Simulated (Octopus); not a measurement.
# BHSClF (SMILES FB(S)Cl), step by step, part 2 of 4

Octopus 16.4.

### 3 The distorted shape: energy and gradient at PZ81 LDA (scalar, in the pseudopotentials, hscv_pbe potentials, box margin 4 angstrom, extra states 0, grid spacing 0.182 angstrom, mix field default) (run 2)

Contents of geometry.xyz:

```xyz
5

F     -0.560959    -1.354870     0.890092
B     -0.429835    -0.085507    -0.153023
S      1.054865     0.916493    -0.244423
Cl    -1.781035     0.289893    -1.198423
H      1.716965     0.233993     0.705777
```

Launch:

```bash
$ OMP_NUM_THREADS=1 octopus > gs.log
```

Log:

```text
Version                : 16.4
************************** Calculation Mode **************************
Input: [CalculationMode = gs]
Input: [SpinComponents = unpolarized]
******************************* Space ********************************
Octopus will run in 3 dimension(s).
Octopus will treat the system as periodic in 0 dimension(s).
Input: [AllElectronType = no]
Input: [PseudopotentialSet = hscv_pbe]
Reading Coordinates from geometry.xyz
****************************** Species *******************************
  Species 'F'
    type             : pseudopotential
    file format      : QSO
    valence charge   : 7.0
    atomic number    :   9
    form on file     : semilocal
    orbital origin   : from file
    lmax             : 1
    llocal           : 1
    projectors per l : 1
    total projectors : 1
    application form : kleinman-bylander
    orbitals         :  4
    bound orbitals   :  4
  Species 'B'
    type             : pseudopotential
    file format      : QSO
    valence charge   : 3.0
    atomic number    :   5
    form on file     : semilocal
    orbital origin   : from file
    lmax             : 1
    llocal           : 1
    projectors per l : 1
    total projectors : 1
    application form : kleinman-bylander
    orbitals         :  4
    bound orbitals   :  4
** Warning:
**   Eigenstate for l =  1 is not normalized
**   (abs(1 - norm) =     0.000015)
** Warning:
**   Eigenstate for l =  2 is not normalized
**   (abs(1 - norm) =     0.028559)
  Species 'S'
    type             : pseudopotential
    file format      : QSO
    valence charge   : 6.0
    atomic number    :  16
    form on file     : semilocal
    orbital origin   : from file
    lmax             : 2
    llocal           : 2
    projectors per l : 1
    total projectors : 2
    application form : kleinman-bylander
    orbitals         :  2
    bound orbitals   :  2
** Warning:
**   Eigenstate for l =  2 is not normalized
**   (abs(1 - norm) =     0.036621)
  Species 'Cl'
    type             : pseudopotential
    file format      : QSO
    valence charge   : 7.0
    atomic number    :  17
    form on file     : semilocal
    orbital origin   : from file
    lmax             : 2
    llocal           : 2
    projectors per l : 1
    total projectors : 2
    application form : kleinman-bylander
    orbitals         :  2
    bound orbitals   :  2
  Species 'H'
    type             : pseudopotential
    file format      : QSO
    valence charge   : 1.0
    atomic number    :   1
    form on file     : semilocal
    orbital origin   : from file
    lmax             : 0
    llocal           : 0
    projectors per l : 1
    total projectors : 0
    application form : local
    orbitals         :  1
    bound orbitals   :  1
***************************** Symmetries *****************************
Symmetry elements :
Symmetry group    : C1
Input: [CurvMethod = curv_affine]
Input: [DerivativesStencil = stencil_star]
Input: [SmearingFunction = semiconducting]
Input: [SymmetrizeDensity = no]
******************************* States *******************************
Total electronic charge  =       24.000
Number of states         =       12
States block-size        =        4
************************** Parallelization ***************************
Info: Octopus will run in *serial*
******************************** Grid ********************************
Simulation Box:
  Type = minimum
  Radius  [A] =   4.000
Main mesh:
  Spacing [A] = ( 0.182, 0.182, 0.182)    volume/point [A^3] =      0.00603
  # inner mesh =      92474
  # total mesh =     131799
  Grid Cutoff [eV] =  1135.219558    Grid Cutoff [Ry] =    83.437106
Input: [StatesPack = yes]
** Warning:
**   The XCFunctional that you selected does not match the one used
**   to generate the pseudopotentials.
Input: [StatesOrthogonalization = cholesky_serial]
**************************** Theory Level ****************************
Input: [TheoryLevel = kohn_sham]
Exchange-correlation:
  Exchange
    Slater exchange (LDA)
  Correlation
    Perdew & Zunger (Modified) (LDA)
****************************** Hartree *******************************
Input: [DressedOrbitals = no]
The chosen Poisson solver is 'interpolating scaling functions'
Input: [FilterPotentials = filter_TS]
Info: Pseudopotential for F
  Radii for localized parts:
    local part     =  1.7 A
    non-local part =  0.7 A
    orbitals       =  3.5 A
Info: Pseudopotential for B
  Radii for localized parts:
    local part     =  1.3 A
    non-local part =  1.0 A
    orbitals       =  5.7 A
Info: Pseudopotential for S
  Radii for localized parts:
    local part     =  1.4 A
    non-local part =  1.2 A
    orbitals       =  4.6 A
Info: Pseudopotential for Cl
  Radii for localized parts:
    local part     =  1.4 A
    non-local part =  1.2 A
    orbitals       =  4.2 A
Info: Pseudopotential for H
  Radii for localized parts:
    local part     =  1.1 A
    non-local part =  0.0 A
    orbitals       =  4.6 A
Input: [RelativisticCorrection = non_relativistic]
Input: [DFTULevel = dft_u_none]
Input: [MagneticConstrain = 0]
****************** Approximate memory requirements *******************
Mesh
  global  :       1.0 MiB
  local   :       4.0 MiB
  total   :       5.0 MiB
States
  real    :      12.1 MiB (par_kpoints + par_states + par_domains)
  complex :      24.1 MiB (par_kpoints + par_states + par_domains)
Info: Generating external potential
      done.
Input: [InteractionTiming = timing_exact]
Info: Octopus initialization completed.
Info: Starting calculation mode.
Info: Allocating ground state wave-functions
      Block       1 contains       4 states:       1 -       4
      Block       2 contains       4 states:       5 -       8
      Block       3 contains       4 states:       9 -      12
Info: Ground-state allocation done.
Info: Could not find 'restart/gs' directory for restart.
Info: No restart information will be read.
** Warning:
**   Unable to read wavefunctions.
**   Starting from scratch!
**************************** Eigensolver *****************************
Input: [Eigensolver = cg]
Input: [Preconditioner = pre_filter]
Input: [PreconditionerFilterFactor = 0.5000]
Input: [SubspaceDiagonalization = standard]
Input: [MixField = potential] (what to mix during SCF cycles)
Input: [MixingScheme = broyden]
Info: Mixing uses    4 steps and restarts after   20 steps.
Input: [LCAOStart = lcao_states]
Input: [LCAOScaleFactor = 1.000]
Input: [LCAOMaximumOrbitalRadius = 10.58 A]
Info: Double-precision storage for     1 extra orbitals will be allocated.
Info: Unnormalized total charge =     14.997761
Info: Renormalized total charge =     24.000000
Info: Setting up Hamiltonian.
Info: Performing initial LCAO calculation with     13 orbitals.
Info: Getting Hamiltonian matrix elements.
Eigenvalues [eV]
 #st  Spin   Eigenvalue      Occupation
   1   --   -49.500274       2.000000
   2   --   -31.106414       2.000000
   3   --   -12.978399       2.000000
   4   --    -8.019656       2.000000
   5   --    -5.381366       2.000000
   6   --    -2.165729       2.000000
   7   --     2.426012       2.000000
   8   --     4.139967       2.000000
   9   --    17.810153       2.000000
  10   --    57.582690       2.000000
  11   --    68.231551       2.000000
  12   --    69.091237       2.000000
Info: Ground-state restart information will be written to 'restart/gs'.
Info: SCF using real wavefunctions.
Info: Starting SCF iteration.
*********************** SCF CYCLE ITER #    1 ************************
 etot  = -1.94161299E+03 abs_ev   =  8.17E+02 rel_ev   =  1.37E+00
 ediff =        7.14E+01 abs_dens =  3.00E+01 rel_dens =  1.25E+00
Converged eigenvectors: 0
#  State  Eigenvalue [eV]  Occupation    Error
      1      -50.616348    2.000000   ( 8.5E-02)
      2      -36.754827    2.000000   ( 3.6E-01)
      3      -36.075584    2.000000   ( 3.2E-01)
      4      -35.035698    2.000000   ( 3.1E-01)
      5      -32.193320    2.000000   ( 1.0E-01)
      6      -21.694939    2.000000   ( 3.0E-01)
      7      -19.588368    2.000000   ( 1.6E-01)
      8      -17.848043    2.000000   ( 4.1E-01)
      9      -15.805830    2.000000   ( 2.2E-01)
     10      -15.198015    2.000000   ( 3.4E-01)
     11      -11.517880    2.000000   ( 5.1E-01)
     12       -6.140594    2.000000   ( 4.9E-01)
                                                                     ^
*********************** SCF CYCLE ITER #    2 ************************
 etot  = -1.17432762E+03 abs_ev   =  3.22E+02 rel_ev   =  1.17E+00
 ediff =        2.82E+01 abs_dens =  1.49E+01 rel_dens =  6.20E-01
Converged eigenvectors: 0
#  State  Eigenvalue [eV]  Occupation    Error
      1      -24.749919    2.000000   ( 1.5E-01)
      2      -21.683402    2.000000   ( 1.8E-01)
      3      -15.808579    2.000000   ( 1.6E-01)
      4      -14.405660    2.000000   ( 1.0E-01)
      5      -13.055852    2.000000   ( 1.6E-01)
      6      -12.781146    2.000000   ( 6.3E-02)
      7      -10.763857    2.000000   ( 2.3E-01)
      8       -9.361821    2.000000   ( 1.3E-01)
      9       -8.676508    2.000000   ( 1.8E-01)
     10       -3.130398    2.000000   ( 2.0E-01)
     11       -2.758331    2.000000   ( 2.1E-01)
     12       -0.131980    2.000000   ( 1.4E-01)
                                                                     ^
[eigenvalue tables of the cycles between left out]
*********************** SCF CYCLE ITER #    3 ************************
 etot  = -1.97297554E+03 abs_ev   =  2.33E+02 rel_ev   =  4.59E-01
 ediff =        2.93E+01 abs_dens =  1.90E+01 rel_dens =  7.91E-01
*********************** SCF CYCLE ITER #    4 ************************
 etot  = -1.62133507E+03 abs_ev   =  1.07E+02 rel_ev   =  2.67E-01
 ediff =        1.29E+01 abs_dens =  9.17E+00 rel_dens =  3.82E-01
*********************** SCF CYCLE ITER #    5 ************************
 etot  = -1.53543449E+03 abs_ev   =  3.81E+01 rel_ev   =  1.05E-01
 ediff =        3.16E+00 abs_dens =  1.41E+00 rel_dens =  5.89E-02
*********************** SCF CYCLE ITER #    6 ************************
 etot  = -1.49837569E+03 abs_ev   =  1.54E+01 rel_ev   =  4.44E-02
 ediff =        1.36E+00 abs_dens =  5.70E-01 rel_dens =  2.37E-02
*********************** SCF CYCLE ITER #    7 ************************
 etot  = -1.44789810E+03 abs_ev   =  2.19E+01 rel_ev   =  6.74E-02
 ediff =        1.86E+00 abs_dens =  8.99E-01 rel_dens =  3.75E-02
*********************** SCF CYCLE ITER #    8 ************************
 etot  = -1.44782652E+03 abs_ev   =  1.50E+00 rel_ev   =  4.65E-03
 ediff =        2.63E-03 abs_dens =  1.59E-01 rel_dens =  6.62E-03
*********************** SCF CYCLE ITER #    9 ************************
 etot  = -1.44145089E+03 abs_ev   =  2.70E+00 rel_ev   =  8.42E-03
 ediff =        2.34E-01 abs_dens =  9.77E-02 rel_dens =  4.07E-03
*********************** SCF CYCLE ITER #   10 ************************
 etot  = -1.44381967E+03 abs_ev   =  7.88E-01 rel_ev   =  2.45E-03
 ediff =        8.71E-02 abs_dens =  5.15E-02 rel_dens =  2.15E-03
*********************** SCF CYCLE ITER #   11 ************************
 etot  = -1.44263153E+03 abs_ev   =  6.21E-01 rel_ev   =  1.93E-03
 ediff =        4.37E-02 abs_dens =  2.03E-02 rel_dens =  8.48E-04
*********************** SCF CYCLE ITER #   12 ************************
 etot  = -1.44267193E+03 abs_ev   =  2.07E-02 rel_ev   =  6.44E-05
 ediff =        1.48E-03 abs_dens =  5.16E-03 rel_dens =  2.15E-04
*********************** SCF CYCLE ITER #   13 ************************
 etot  = -1.44273480E+03 abs_ev   =  2.72E-02 rel_ev   =  8.47E-05
 ediff =        2.31E-03 abs_dens =  3.15E-03 rel_dens =  1.31E-04
*********************** SCF CYCLE ITER #   14 ************************
 etot  = -1.44274334E+03 abs_ev   =  8.66E-03 rel_ev   =  2.70E-05
 ediff =        3.14E-04 abs_dens =  2.21E-03 rel_dens =  9.21E-05
*********************** SCF CYCLE ITER #   15 ************************
 etot  = -1.44275716E+03 abs_ev   =  1.25E-02 rel_ev   =  3.87E-05
 ediff =        5.08E-04 abs_dens =  6.69E-04 rel_dens =  2.79E-05
*********************** SCF CYCLE ITER #   16 ************************
 etot  = -1.44275342E+03 abs_ev   =  2.66E-03 rel_ev   =  8.28E-06
 ediff =        1.38E-04 abs_dens =  2.66E-04 rel_dens =  1.11E-05
*********************** SCF CYCLE ITER #   17 ************************
 etot  = -1.44275795E+03 abs_ev   =  4.70E-03 rel_ev   =  1.46E-05
 ediff =        1.67E-04 abs_dens =  1.26E-04 rel_dens =  5.26E-06
*********************** SCF CYCLE ITER #   18 ************************
 etot  = -1.44276047E+03 abs_ev   =  8.84E-04 rel_ev   =  2.75E-06
 ediff =        9.25E-05 abs_dens =  4.88E-05 rel_dens =  2.04E-06
*********************** SCF CYCLE ITER #   19 ************************
 etot  = -1.44276020E+03 abs_ev   =  1.46E-05 rel_ev   =  4.54E-08
 ediff =        1.01E-05 abs_dens =  2.12E-05 rel_dens =  8.85E-07
Converged eigenvectors: 0
#  State  Eigenvalue [eV]  Occupation    Error
      1      -29.174884    2.000000   ( 1.1E-06)
      2      -21.863030    2.000000   ( 3.2E-07)
      3      -19.460786    2.000000   ( 8.1E-07)
      4      -13.144989    2.000000   ( 9.6E-07)
      5      -11.792103    2.000000   ( 8.7E-07)
      6      -11.061022    2.000000   ( 1.3E-06)
      7      -10.292117    2.000000   ( 7.7E-07)
      8       -9.882424    2.000000   ( 1.3E-06)
      9       -9.316915    2.000000   ( 5.3E-07)
     10       -8.795080    2.000000   ( 1.4E-06)
     11       -8.309751    2.000000   ( 1.1E-06)
     12       -7.575925    2.000000   ( 9.1E-07)
                                                                     ^
*********************** SCF CYCLE ITER #   20 ************************
 etot  = -1.44276015E+03 abs_ev   =  2.13E-05 rel_ev   =  6.62E-08
 ediff =        1.58E-06 abs_dens =  5.44E-06 rel_dens =  2.27E-07
Converged eigenvectors: 0
#  State  Eigenvalue [eV]  Occupation    Error
      1      -29.174879    2.000000   ( 8.9E-07)
      2      -21.863035    2.000000   ( 8.7E-08)
      3      -19.460789    2.000000   ( 5.4E-07)
      4      -13.144992    2.000000   ( 1.6E-07)
      5      -11.792103    2.000000   ( 1.9E-07)
      6      -11.061023    2.000000   ( 2.1E-07)
      7      -10.292118    2.000000   ( 1.3E-07)
      8       -9.882423    2.000000   ( 2.3E-07)
      9       -9.316916    2.000000   ( 1.1E-07)
     10       -8.795081    2.000000   ( 2.6E-07)
     11       -8.309750    2.000000   ( 3.4E-07)
     12       -7.575927    2.000000   ( 4.7E-07)
                                                                     ^
Info: SCF converged in   20 iterations
** Warning:
**   Some of the states are not fully converged!
Info: Number of matrix-vector products:       4191
Octopus emitted 6 warnings.
```

Wall time 30 s (1 thread of Intel Xeon at 2.70GHz, shared host); peak memory 0.11 GiB.

Runs 3 to 4 aren't shown in full; the table further down has their settings and results.

[end of part 2 of 4]
